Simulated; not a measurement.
# GaP: the cost of one run

Method: reference: DFT r2SCAN, plane waves, PAW, scalar-relativistic, no spin polarisation.

### Step 1. Starting point

Symmetry: F-43m, No. 216, cubic system. Conventional cell: a = 5.562 Å, b = 5.562 Å, c = 5.562 Å, α = 90.00°, β = 90.00°, γ = 90.00°. Ga (site symmetry -43m) has 4 P at 2.41 Å as nearest neighbours. P (site symmetry -43m) is surrounded by 4 Ga at 2.41 Å.

Coordinates:

```
CELL_PARAMETERS angstrom
0.00000 2.78112 2.78112
2.78112 0.00000 2.78112
2.78112 2.78112 0.00000
ATOMIC_POSITIONS crystal
Ga 0.00000 0.00000 0.00000
P 0.25000 0.25000 0.25000
```

### Step 2. The reference run

Input file input.yaml:

```yaml
crystal:
  lattice:
    - [0.0, 2.781117, 2.781117]
    - [2.781117, 0.0, 2.781117]
    - [2.781117, 2.781117, 0.0]
  atoms:
    - { symbol: Ga, position: [0.0, 0.0, 0.0] }
    - { symbol: P, position: [0.25, 0.25, 0.25] }
  symmetry: { tolerance: 0.0003 }
kpoints:
  mp_grid: { grid: [6, 6, 6], shift: [0, 0, 0] }
magnetization:
  spin_polarized: false
scf:
  occupations: { method: fermi_dirac }
hamiltonian:
  pseudopotentials: { kind: paw }
  xc: r2scan
basis:
  ecutwfc: 500
output:
  forces: true
  stress: true
  eigenvalues: true
```

Launch:

```bash
> dft run input.yaml --threads 1 --pin off --max-ram 2560MiB --backend cpu --events-out ev --progress --plain --runs-dir out
```

What time and memory should one allow on 1 thread of an Arm CPU, shared host?

About 4.6 s, with a peak of 0.39 GiB.
